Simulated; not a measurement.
# SiB4C: from a guess to a relaxed structure, part 4 of 4

Where does this trial cell of SiB4C go when cell and atoms are let free?

DFT PBE, scalar-relativistic, plane waves, PAW.

### 6 A further run, with the input changed

Contents of input.yaml:

```yaml
crystal:
  lattice:
    - [2.9567689383, 0.0, 0.0]
    - [-1.4783844692, 2.5606370137, 0.0]
    - [0.0, 0.0, 6.2505049101]
  atoms:
    - { symbol: Si, position: [0.0, 0.0, 0.0] }
    - { symbol: B, position: [0.3333333333, 0.6666666667, 0.2583220548] }
    - { symbol: B, position: [0.3333333333, 0.6666666667, 0.7416779452] }
    - { symbol: B, position: [0.6666666667, 0.3333333333, 0.7416779452] }
    - { symbol: B, position: [0.6666666667, 0.3333333333, 0.2583220548] }
    - { symbol: C, position: [0.0, 0.0, 0.5] }
basis:
  ecutwfc: 420
kpoints:
  mp_grid: { grid: [12, 12, 6] }
hamiltonian:
  xc: pbe
scf:
  occupations: { method: gaussian, width: 0.1 }
  max_iter: 60
output:
  forces: true
  eigenvalues: true
  stress: true
relax:
  adjacent_minimum: "off"
  f_tol: 1.0e-09
  max_steps: 30
  cell: { stress_tol: 0.05 }
```

The run is started by

```sh
dft run input.yaml --threads 1 --pin off --max-ram 2560MiB --backend cpu --events-out ev --progress --plain --runs-dir out
```

Log:

```text
Warning: RAYON_NUM_THREADS=1 ignored (pool sized by the plan → 1); use --threads N
The last accepted step is kept in <dir> (removed where the run ends without a failure and the disk answers)
Engine: dft, x86_64-unknown-linux-gnu
Pseudopotentials: kind: paw
Pseudopotential: Si, paw, valence charge 4, recommended cutoff 420 eV (normal), Si.paw
Pseudopotential: B, paw, valence charge 3, recommended cutoff 420 eV (normal), B.paw
Pseudopotential: C, paw, valence charge 4, recommended cutoff 420 eV (normal), C.paw
Functional definition: PBE
  parameter kappa = 0.804
  parameter beta = 0.06672455060314922
  exchange = pbe_x(kappa = kappa, mu = beta*pi^2/3)
  correlation = pbe_c(beta = beta)
Crystal: 6 atoms, lattice volume = 47.324 Å³
Basis set: ecut = 420 eV, 921 PW (Γ), exchange–correlation on 40×40×90 points (8 copies of the dense FFT grid, shifted against one another)
Bands: 16, of which v1, the nominal top of the filled ones, is band 10 counted from 1 (9 counted from 0)
Symmetry: 24 space group operations
Space group: P6/mmm (ITA 191), of the structure as read, at distance tolerance 3.6e-5 Å
k-points: 76 of 864
Non-local potential: Si, projectors of the file, l = 0: 2, l = 1: 2, l = 2: 2
Non-local potential: B, projectors of the file, l = 0: 2, l = 1: 2, l = 2: 1
Non-local potential: C, projectors of the file, l = 0: 2, l = 1: 2, l = 2: 1
PAW form: soft (Blöchl's): semilocal exchange-correlation on the pseudo side does not see the compensation charge
PAW one-centre angular grid: Si, 110 points (default); XC on 64 Gauss nodes
PAW one-centre angular grid: B, 110 points (default); XC on 64 Gauss nodes
PAW one-centre angular grid: C, 110 points (default); XC on 64 Gauss nodes
Initial density: superposition of atomic densities (neutral atoms: chi_scale 0, normalization atom), corrected by the library's trained network
Initial wavefunctions: pseudopotential atomic-orbital guess
Functional: x = pbe(κ = 0.804, μ = 0.2195149727645171), c = pbe(β = 0.06672455060314922)
SCF iter   1: F=—  HF=-1502.744651 eV  |F-HF|=—  |Δ(HF+E_count)|=         —  Δρ=5.09e-3  dr2=1.13e-2  ethr=1.77e-3  ⟨swp⟩=5.4  Hψ=6874  notcnv=0
preconditioner: auto → none  [metal: Δε(μ)=0.043 eV  Ē_g=10.143 eV  σ=0.100 eV  W_gap=0.24  n_scr=4 (ndim 8)  ℏωp=24.1 eV  f_vac=0.000  D(μ)=1.23/eV (n_scr^D=4)  sad-step TF]
SCF iter   2: F=—  HF=-1502.744470 eV  |F-HF|=—  |Δ(HF+E_count)|=   1.81e-4  Δρ=3.13e-3  dr2=4.69e-3  ethr=5.63e-5  ⟨swp⟩=1.1  Hψ=1837  notcnv=0
SCF iter   3: F=—  HF=-1502.743749 eV  |F-HF|=—  |Δ(HF+E_count)|=   7.21e-4  Δρ=5.17e-4  dr2=6.61e-4  ethr=2.34e-5  ⟨swp⟩=2.4  Hψ=1847  notcnv=0
SCF iter   4: F=—  HF=-1502.743649 eV  |F-HF|=—  |Δ(HF+E_count)|=   1.00e-4  Δρ=2.07e-4  dr2=1.60e-5  ethr=3.30e-6  ⟨swp⟩=2.3  Hψ=1473  notcnv=0
SCF iter   5: F=—  HF=-1502.743642 eV  |F-HF|=—  |Δ(HF+E_count)|=   6.63e-6  Δρ=3.47e-5  dr2=5.46e-7  ethr=8.00e-8  ⟨swp⟩=2.3  Hψ=1751  notcnv=0
SCF iter   6: F=-1502.743643 eV  HF=-1502.743643 eV  |F-HF|=1.60e-8  |Δ(HF+E_count)|=   1.76e-7  Δρ=5.13e-6  dr2=2.47e-8  ethr=5.00e-10  ⟨swp⟩=7.5  Hψ=5842  notcnv=0
SCF 1 converged in 6 iterations: F = -1502.743643 eV  dr2 = 2.47e-8
relax step   1: F+E_penalty+E_count = -1502.74364263 eV  Δ(F+E_penalty+E_count) = +0.000e0 eV  max|allowed force component| = 4.815e-2 eV/Å  Δτ_max = 0.0000 Å  P = +1.865 GPa  Ω = 47.324 Å³  (6 SCF iters, dr2 threshold 1.00e-7 eV, accepted)
Crystal: 6 atoms, lattice volume = 47.652 Å³
Initial density: handed on by an earlier stage of this run
Initial wavefunctions: those handed on with the density
iter 1 solved again at ethr=1.98e-6 eV; its pass at ethr=3.10e-3 eV (dr2=3.96e-4 eV) is discarded
SCF iter   1: F=—  HF=-1502.747177 eV  |F-HF|=—  |Δ(HF+E_count)|=         —  Δρ=9.84e-4  dr2=3.95e-4  ethr=1.98e-6  ⟨swp⟩=2.5  Hψ=7484  notcnv=0
preconditioner: auto → none  [metal: Δε(μ)=0.047 eV  Ē_g=10.087 eV  σ=0.100 eV  W_gap=0.26  n_scr=4 (ndim 8)  ℏωp=24.1 eV  f_vac=0.000  D(μ)=1.29/eV (n_scr^D=4)]
SCF iter   2: F=—  HF=-1502.747069 eV  |F-HF|=—  |Δ(HF+E_count)|=   1.08e-4  Δρ=4.12e-4  dr2=9.72e-5  ethr=1.98e-6  ⟨swp⟩=2.2  Hψ=1971  notcnv=0
SCF iter   3: F=—  HF=-1502.747062 eV  |F-HF|=—  |Δ(HF+E_count)|=   7.49e-6  Δρ=1.21e-4  dr2=1.84e-5  ethr=4.86e-7  ⟨swp⟩=2.3  Hψ=1642  notcnv=0
iter 4 did not close the SCF: its close was put off for the readings that it lacked (scf_convergence_deferred on its scf_iter line)
SCF iter   4: F=-1502.747059 eV  HF=-1502.747059 eV  |F-HF|=8.18e-8  |Δ(HF+E_count)|=   2.50e-6  Δρ=4.14e-5  dr2=4.10e-7  ethr=9.18e-8  ⟨swp⟩=2.4  Hψ=1600  notcnv=0
iter 5 did not close the SCF: its close was put off for the readings that it lacked (scf_convergence_deferred on its scf_iter line)
SCF iter   5: F=-1502.747059 eV  HF=-1502.747059 eV  |F-HF|=1.23e-9  |Δ(HF+E_count)|=   1.23e-7  Δρ=2.81e-6  dr2=2.17e-9  ethr=2.05e-9  ⟨swp⟩=2.4  Hψ=1971  notcnv=0
SCF iter   6: F=-1502.747059 eV  HF=-1502.747059 eV  |F-HF|=6.30e-11  |Δ(HF+E_count)|=   2.40e-9  Δρ=3.68e-7  dr2=1.01e-10  ethr=1.08e-11  ⟨swp⟩=1.4  Hψ=4166  notcnv=0
SCF 2 converged in 6 iterations: F = -1502.747059 eV  dr2 = 1.01e-10
relax step   2: F+E_penalty+E_count = -1502.74705936 eV  Δ(F+E_penalty+E_count) = -3.417e-3 eV  max|allowed force component| = 3.565e-2 eV/Å  Δτ_max = 0.0009 Å  P = +1.096 GPa  Ω = 47.652 Å³  energy of the carried Pulay correction = -6.915e-4 eV  (6 SCF iters, dr2 threshold 6.00e-7 eV, accepted)
Crystal: 6 atoms, lattice volume = 47.999 Å³
iter 1 solved again at ethr=1.19e-5 eV; its pass at ethr=3.10e-3 eV (dr2=2.37e-3 eV) is discarded
SCF iter   1: F=—  HF=-1502.748713 eV  |F-HF|=—  |Δ(HF+E_count)|=         —  Δρ=1.49e-3  dr2=2.38e-3  ethr=1.19e-5  ⟨swp⟩=1.1  Hψ=6692  notcnv=0
preconditioner: auto → none  [metal: Δε(μ)=0.032 eV  Ē_g=10.028 eV  σ=0.100 eV  W_gap=0.18  n_scr=4 (ndim 8)  ℏωp=24.0 eV  f_vac=0.000  D(μ)=1.35/eV (n_scr^D=4)]
SCF iter   2: F=—  HF=-1502.748237 eV  |F-HF|=—  |Δ(HF+E_count)|=   4.76e-4  Δρ=5.96e-4  dr2=2.80e-4  ethr=1.19e-5  ⟨swp⟩=2.3  Hψ=1588  notcnv=0
SCF iter   3: F=—  HF=-1502.748166 eV  |F-HF|=—  |Δ(HF+E_count)|=   7.11e-5  Δρ=2.68e-4  dr2=6.26e-5  ethr=1.40e-6  ⟨swp⟩=2.4  Hψ=1728  notcnv=0
SCF iter   4: F=—  HF=-1502.748157 eV  |F-HF|=—  |Δ(HF+E_count)|=   9.11e-6  Δρ=5.65e-5  dr2=1.83e-6  ethr=3.13e-7  ⟨swp⟩=1.8  Hψ=1528  notcnv=0
iter 5 did not close the SCF: its close was put off for the readings that it lacked (scf_convergence_deferred on its scf_iter line)
SCF iter   5: F=-1502.748157 eV  HF=-1502.748157 eV  |F-HF|=1.35e-9  |Δ(HF+E_count)|=   2.61e-8  Δρ=4.79e-6  dr2=6.56e-9  ethr=9.13e-9  ⟨swp⟩=1.7  Hψ=1606  notcnv=0
SCF iter   6: F=-1502.748157 eV  HF=-1502.748157 eV  |F-HF|=1.71e-10  |Δ(HF+E_count)|=   3.67e-9  Δρ=7.81e-7  dr2=3.60e-10  ethr=3.28e-11  ⟨swp⟩=1.7  Hψ=4274  notcnv=0
SCF 3 converged in 6 iterations: F = -1502.748157 eV  dr2 = 3.60e-10
relax step   3: F+E_penalty+E_count = -1502.74815652 eV  Δ(F+E_penalty+E_count) = -1.097e-3 eV  max|allowed force component| = 8.742e-3 eV/Å  Δτ_max = 0.0054 Å  P = +0.104 GPa  Ω = 47.999 Å³  energy of the carried Pulay correction = -1.420e-3 eV  (6 SCF iters, dr2 threshold 6.00e-7 eV, accepted)
[... from here on, the SCF cycles and remarks between the steps are left out ...]
relax step   4: F+E_penalty+E_count = -1502.74812530 eV  Δ(F+E_penalty+E_count) = +3.121e-5 eV  max|allowed force component| = 7.467e-4 eV/Å  Δτ_max = 0.0017 Å  P = -0.001 GPa  Ω = 48.036 Å³  energy of the carried Pulay correction = -1.497e-3 eV  (6 SCF iters, dr2 threshold 3.27e-8 eV, accepted)
relax step   5: F+E_penalty+E_count = -1502.74812084 eV  Δ(F+E_penalty+E_count) = +4.462e-6 eV  max|allowed force component| = 2.321e-5 eV/Å  Δτ_max = 0.0002 Å  P = -0.000 GPa  Ω = 48.039 Å³  energy of the carried Pulay correction = -1.502e-3 eV  (6 SCF iters, accepted)
relax step   6: F+E_penalty+E_count = -1502.74812133 eV  Δ(F+E_penalty+E_count) = -4.875e-7 eV  max|allowed force component| = 1.815e-4 eV/Å  Δτ_max = 0.0000 Å  P = +0.000 GPa  Ω = 48.038 Å³  energy of the carried Pulay correction = -1.502e-3 eV  (6 SCF iters, rejected (line search))
relax step   7: F+E_penalty+E_count = -1502.74812120 eV  Δ(F+E_penalty+E_count) = -3.560e-7 eV  max|allowed force component| = 3.073e-6 eV/Å  Δτ_max = 0.0000 Å  P = -0.000 GPa  Ω = 48.038 Å³  energy of the carried Pulay correction = -1.502e-3 eV  (6 SCF iters, accepted)
relax step   8: F+E_penalty+E_count = -1502.74812127 eV  Δ(F+E_penalty+E_count) = -7.011e-8 eV  max|allowed force component| = 1.294e-6 eV/Å  Δτ_max = 0.0000 Å  P = +0.000 GPa  Ω = 48.038 Å³  energy of the carried Pulay correction = -1.502e-3 eV  (7 SCF iters, accepted)
relax step   9: F+E_penalty+E_count = -1502.74812126 eV  Δ(F+E_penalty+E_count) = +4.250e-9 eV  max|allowed force component| = 1.581e-7 eV/Å  Δτ_max = 0.0000 Å  P = -0.000 GPa  Ω = 48.038 Å³  energy of the carried Pulay correction = -1.502e-3 eV  (7 SCF iters, accepted)
relax step  10: F+E_penalty+E_count = -1502.74812126 eV  Δ(F+E_penalty+E_count) = -6.930e-10 eV  max|allowed force component| = 2.297e-7 eV/Å  Δτ_max = 0.0000 Å  P = +0.000 GPa  Ω = 48.038 Å³  energy of the carried Pulay correction = -1.502e-3 eV  (7 SCF iters, rejected (line search))
relax step  11: F+E_penalty+E_count = -1502.74812126 eV  Δ(F+E_penalty+E_count) = -2.028e-10 eV  max|allowed force component| = 1.841e-7 eV/Å  Δτ_max = 0.0000 Å  P = +0.000 GPa  Ω = 48.038 Å³  energy of the carried Pulay correction = -1.502e-3 eV  (7 SCF iters, rejected (line search))
relax step  12: F+E_penalty+E_count = -1502.74812126 eV  Δ(F+E_penalty+E_count) = -5.457e-12 eV  max|allowed force component| = 2.274e-7 eV/Å  Δτ_max = 0.0000 Å  P = +0.000 GPa  Ω = 48.038 Å³  energy of the carried Pulay correction = -1.502e-3 eV  (7 SCF iters, rejected (line search))
relax step  13: F+E_penalty+E_count = -1502.74812126 eV  Δ(F+E_penalty+E_count) = +2.274e-11 eV  max|allowed force component| = 2.550e-7 eV/Å  Δτ_max = 0.0000 Å  P = +0.000 GPa  Ω = 48.038 Å³  energy of the carried Pulay correction = -1.502e-3 eV  (7 SCF iters, rejected (line search))
relax step  14: F+E_penalty+E_count = -1502.74812126 eV  Δ(F+E_penalty+E_count) = +1.228e-11 eV  max|allowed force component| = 2.741e-7 eV/Å  Δτ_max = 0.0000 Å  P = +0.000 GPa  Ω = 48.038 Å³  energy of the carried Pulay correction = -1.502e-3 eV  (7 SCF iters, rejected (line search))
relax step  15: F+E_penalty+E_count = -1502.74812126 eV  Δ(F+E_penalty+E_count) = +7.049e-12 eV  max|allowed force component| = 2.860e-7 eV/Å  Δτ_max = 0.0000 Å  P = +0.000 GPa  Ω = 48.038 Å³  energy of the carried Pulay correction = -1.502e-3 eV  (7 SCF iters, rejected (line search))
relax step  16: F+E_penalty+E_count = -1502.74812126 eV  Δ(F+E_penalty+E_count) = +4.547e-12 eV  max|allowed force component| = 2.932e-7 eV/Å  Δτ_max = 0.0000 Å  P = +0.000 GPa  Ω = 48.038 Å³  energy of the carried Pulay correction = -1.502e-3 eV  (7 SCF iters, rejected (line search))
relax step  17: F+E_penalty+E_count = -1502.74812126 eV  Δ(F+E_penalty+E_count) = +3.865e-12 eV  max|allowed force component| = 2.984e-7 eV/Å  Δτ_max = 0.0000 Å  P = +0.000 GPa  Ω = 48.038 Å³  energy of the carried Pulay correction = -1.502e-3 eV  (7 SCF iters, rejected (line search))
relax step  18: F+E_penalty+E_count = -1502.74812126 eV  Δ(F+E_penalty+E_count) = +2.728e-12 eV  max|allowed force component| = 3.015e-7 eV/Å  Δτ_max = 0.0000 Å  P = +0.000 GPa  Ω = 48.038 Å³  energy of the carried Pulay correction = -1.502e-3 eV  (7 SCF iters, rejected (line search))
relax step  19: F+E_penalty+E_count = -1502.74812126 eV  Δ(F+E_penalty+E_count) = +3.411e-12 eV  max|allowed force component| = 3.032e-7 eV/Å  Δτ_max = 0.0000 Å  P = +0.000 GPa  Ω = 48.038 Å³  energy of the carried Pulay correction = -1.502e-3 eV  (7 SCF iters, rejected (line search))
relax step  20: F+E_penalty+E_count = -1502.74812126 eV  Δ(F+E_penalty+E_count) = +2.728e-12 eV  max|allowed force component| = 3.034e-7 eV/Å  Δτ_max = 0.0000 Å  P = +0.000 GPa  Ω = 48.038 Å³  energy of the carried Pulay correction = -1.502e-3 eV  (7 SCF iters, rejected (line search))
relax step  21: F+E_penalty+E_count = -1502.74812126 eV  Δ(F+E_penalty+E_count) = -2.319e-11 eV  max|allowed force component| = 3.156e-7 eV/Å  Δτ_max = 0.0000 Å  P = +0.000 GPa  Ω = 48.038 Å³  energy of the carried Pulay correction = -1.502e-3 eV  (7 SCF iters, rejected (line search))
relax step  22: F+E_penalty+E_count = -1502.74812126 eV  Δ(F+E_penalty+E_count) = -1.000e-11 eV  max|allowed force component| = 3.107e-7 eV/Å  Δτ_max = 0.0000 Å  P = +0.000 GPa  Ω = 48.038 Å³  energy of the carried Pulay correction = -1.502e-3 eV  (7 SCF iters, rejected (line search))
relax step  23: F+E_penalty+E_count = -1502.74812126 eV  Δ(F+E_penalty+E_count) = -3.638e-12 eV  max|allowed force component| = 3.071e-7 eV/Å  Δτ_max = 0.0000 Å  P = +0.000 GPa  Ω = 48.038 Å³  energy of the carried Pulay correction = -1.502e-3 eV  (7 SCF iters, rejected (line search))
relax step  24: F+E_penalty+E_count = -1502.74812126 eV  Δ(F+E_penalty+E_count) = -4.547e-13 eV  max|allowed force component| = 3.057e-7 eV/Å  Δτ_max = 0.0000 Å  P = +0.000 GPa  Ω = 48.038 Å³  energy of the carried Pulay correction = -1.502e-3 eV  (7 SCF iters, rejected (line search))
relax step  25: F+E_penalty+E_count = -1502.74812126 eV  Δ(F+E_penalty+E_count) = +9.095e-13 eV  max|allowed force component| = 3.049e-7 eV/Å  Δτ_max = 0.0000 Å  P = +0.000 GPa  Ω = 48.038 Å³  energy of the carried Pulay correction = -1.502e-3 eV  (7 SCF iters, rejected (line search))
relax step  26: F+E_penalty+E_count = -1502.74812126 eV  Δ(F+E_penalty+E_count) = +1.819e-12 eV  max|allowed force component| = 3.056e-7 eV/Å  Δτ_max = 0.0000 Å  P = +0.000 GPa  Ω = 48.038 Å³  energy of the carried Pulay correction = -1.502e-3 eV  (7 SCF iters, rejected (line search))
relax step  27: F+E_penalty+E_count = -1502.74812126 eV  Δ(F+E_penalty+E_count) = +1.819e-12 eV  max|allowed force component| = 3.051e-7 eV/Å  Δτ_max = 0.0000 Å  P = +0.000 GPa  Ω = 48.038 Å³  energy of the carried Pulay correction = -1.502e-3 eV  (7 SCF iters, rejected (line search))
relax step  28: F+E_penalty+E_count = -1502.74812126 eV  Δ(F+E_penalty+E_count) = +2.501e-12 eV  max|allowed force component| = 3.050e-7 eV/Å  Δτ_max = 0.0000 Å  P = +0.000 GPa  Ω = 48.038 Å³  energy of the carried Pulay correction = -1.502e-3 eV  (7 SCF iters, rejected (line search))
relax step  29: F+E_penalty+E_count = -1502.74812126 eV  Δ(F+E_penalty+E_count) = +2.046e-12 eV  max|allowed force component| = 3.048e-7 eV/Å  Δτ_max = 0.0000 Å  P = +0.000 GPa  Ω = 48.038 Å³  energy of the carried Pulay correction = -1.502e-3 eV  (7 SCF iters, rejected (line search))
iter 1 solved again at ethr=1.00e-12 eV; its pass at ethr=3.10e-3 eV (dr2=1.06e-10 eV) is discarded
SCF iter   1: F=—  HF=-1502.748133 eV  |F-HF|=—  |Δ(HF+E_count)|=         —  Δρ=6.91e-7  dr2=1.58e-10  ethr=1.00e-12  ⟨swp⟩=2.0  Hψ=7374  notcnv=0
SCF iter   2: F=—  HF=-1502.748121 eV  |F-HF|=—  |Δ(HF+E_count)|=   1.14e-5  Δρ=5.86e-7  dr2=1.98e-10  ethr=1.00e-12  ⟨swp⟩=3.1  Hψ=2673  notcnv=0
iter 3 did not close the SCF: its close was put off for the readings that it lacked (scf_convergence_deferred on its scf_iter line)
SCF iter   3: F=-1502.748121 eV  HF=-1502.748121 eV  |F-HF|=2.27e-12  |Δ(HF+E_count)|=  1.41e-11  Δρ=4.10e-7  dr2=5.53e-11  ethr=1.00e-12  ⟨swp⟩=1.0  Hψ=1216  notcnv=0
iter 4 did not close the SCF: its close was put off for the readings that it lacked (scf_convergence_deferred on its scf_iter line)
SCF iter   4: F=-1502.748121 eV  HF=-1502.748121 eV  |F-HF|=3.18e-12  |Δ(HF+E_count)|=  2.27e-12  Δρ=3.37e-7  dr2=3.92e-11  ethr=1.00e-12  ⟨swp⟩=1.0  Hψ=1216  notcnv=0
iter 5 did not close the SCF: its close was put off for the readings that it lacked (scf_convergence_deferred on its scf_iter line)
SCF iter   5: F=-1502.748121 eV  HF=-1502.748121 eV  |F-HF|=0.00e0  |Δ(HF+E_count)|=  1.82e-12  Δρ=2.65e-7  dr2=2.25e-11  ethr=1.00e-12  ⟨swp⟩=1.0  Hψ=1216  notcnv=0
iter 6 did not close the SCF: its close was put off for the readings that it lacked (scf_convergence_deferred on its scf_iter line)
SCF iter   6: F=-1502.748121 eV  HF=-1502.748121 eV  |F-HF|=9.09e-13  |Δ(HF+E_count)|=  9.09e-13  Δρ=2.45e-7  dr2=1.99e-11  ethr=1.00e-12  ⟨swp⟩=1.0  Hψ=1216  notcnv=0
SCF iter   7: F=-1502.748121 eV  HF=-1502.748121 eV  |F-HF|=0.00e0  |Δ(HF+E_count)|=  1.36e-12  Δρ=1.94e-7  dr2=1.22e-11  ethr=1.00e-12  ⟨swp⟩=2.0  Hψ=3435  notcnv=0
SCF 30 converged in 7 iterations: F = -1502.748121 eV  dr2 = 1.22e-11
relax step  30: F+E_penalty+E_count = -1502.74812126 eV  Δ(F+E_penalty+E_count) = +2.274e-12 eV  max|allowed force component| = 3.057e-7 eV/Å  Δτ_max = 0.0000 Å  P = +0.000 GPa  Ω = 48.038 Å³  energy of the carried Pulay correction = -1.502e-3 eV  (7 SCF iters, rejected (line search))
Step failed. What follows is not a result of the run: it is the report of the last solve that finished, which converged after 7 SCF iterations.
Free energy (F): -1502.748121 eV
Harris-Foulkes:  -1502.748121 eV  (|F-HF|=0.00e0)
Internal energy: -1502.741343 eV  (E = F + TS)
E sigma→0 (E₀):  -1502.744732 eV
Entropy (-TS):   -0.006779 eV (-1.130 meV/atom)
Fermi energy:    11.124005 eV
--- Per-component energies (eV) ---
  E_band       = 86.594521
  E_kinetic    = 313.755597
  E_local      = -109.288433  (includes V_loc(G=0)·N_el)
  E_nonlocal   = 100.537945
  E_hartree    = 28.019542
  E_xc         = -230.946758
  E_vxc        = -257.885144  (∫ρ·V_xc dr)
  E_paw        = -923.602318  (= ΣΔE_a)
  E_vpaw       = -16.564536  (= ΣTr[D̂ρ^β])
  E_aug_tail   = -0.000005  (compensation charges beyond the density's cutoff)
  E_ewald      = -681.216913
  E_smearing   = -0.006779  (= −TS)
  E_closure    = 0.000000  (closes the sum)
  Σ components = -1502.748121   (vs F -1502.748121, Δ=0.00e0)
--- Forces (eV/Å), atoms counted from 1 ---
  atom   1  Si    -0.00000000     0.00000000     0.00000000
  atom   2  B      0.00000000    -0.00000000    -0.00000031
  atom   3  B      0.00000000     0.00000000     0.00000031
  atom   4  B     -0.00000000     0.00000000     0.00000031
  atom   5  B     -0.00000000    -0.00000000    -0.00000031
  atom   6  C     -0.00000000     0.00000000     0.00000000
  max |Σ_I F_I| component: 9.25e-18 eV/Å
--- Stress (GPa, compression-positive) ---
       -0.334224       0.000000      -0.000000
        0.000000      -0.334224       0.000000
        0.000000       0.000000      -0.334232
  P = ⅓ Tr σ = -0.3342 GPa (-3.342 kbar)
--- Band table (eV; the first three rows and the last of 76) ---
  k-point 0: bands = ["-5.4558", "-2.4836", "-2.0296", "5.7359", "8.3602", "10.0769", "10.0769", "10.7240", "10.7240", "11.2336", "11.2336", "15.2760", "15.2760", "15.8331", "15.9805", "16.6576"]
  k-point 1: bands = ["-5.3674", "-3.2438", "-1.1091", "4.8065", "9.3283", "10.1130", "10.1130", "10.6784", "10.6784", "11.2531", "11.2531", "14.9940", "14.9940", "15.0300", "16.6789", "17.0814"]
  k-point 2: bands = ["-5.1043", "-4.0229", "0.1330", "3.2923", "10.2103", "10.2103", "10.5621", "10.5621", "10.9252", "11.2936", "11.2936", "13.9912", "14.6194", "14.6194", "17.3467", "17.8105"]
  k-point 75: bands = ["0.0541", "1.3782", "1.7161", "1.7161", "2.1230", "2.1230", "6.2513", "8.0223", "8.0223", "8.1251", "8.8053", "8.8053", "14.7723", "16.9897", "16.9897", "17.0820"]
End of that report.
this run last wrote the structure of step 9 to <dir>
Error: variable-cell relaxation did not converge after 30 steps: max|allowed force component| = 1.58e-7 eV/Å (threshold 1.0e-9), largest principal stress residual = 2.12e-6 GPa on the free part of the cell (threshold 5.0e-2). Raise `relax.max_steps` over both its present limit and 30, loosen the thresholds, or start from a cell closer to the target (`relax.cell.p_target` or `relax.cell.sigma_target`). Where this run's directory can be resumed (`checkpoint.write`), a resume goes on for up to `relax.max_steps` more
```

Wall time 67 s (1 thread of Intel Xeon 6975P-C (Granite Rapids), shared host); peak memory 0.39 GiB.

### 7 Why it ended so

The relaxation stopped after 30 steps. The largest force component was 1.6e-7 eV/Å (tolerance 1.0e-9) and the stress residual 2.1e-6 GPa (tolerance 0.05). 

The suspect setting: relax.f_tol is 1.0e-09. The force tolerance is below the noise of the forces.

Remedy: set relax.f_tol to 0.01.

### 8 Results

This closing draws on all 4 parts. Changes of volume or cell count from the first structure of part 1.

| quantity | value |
| --- | --- |
| symmetry at the end (tolerance 0.05 Å) | space group P6/mmm (No. 191) |
| conventional cell | a = 2.963 Å, b = 2.963 Å, c = 6.322 Å, α = 90.00°, β = 90.00°, γ = 120.00° |
| volume | 8.01 Å³/atom |
| energy over the elements | +1.28 eV/atom |
| gap on the mesh | none (metal) |

What this shows: The space group P6/mmm (No. 191) is kept, and the volume per atom shrinks by 31.9 % from the first guess. With a positive formation energy it can't be a ground state. No finished test with a distortion of lower symmetry is shown, so the end may be a saddle point. Other magnetic orders were not searched.
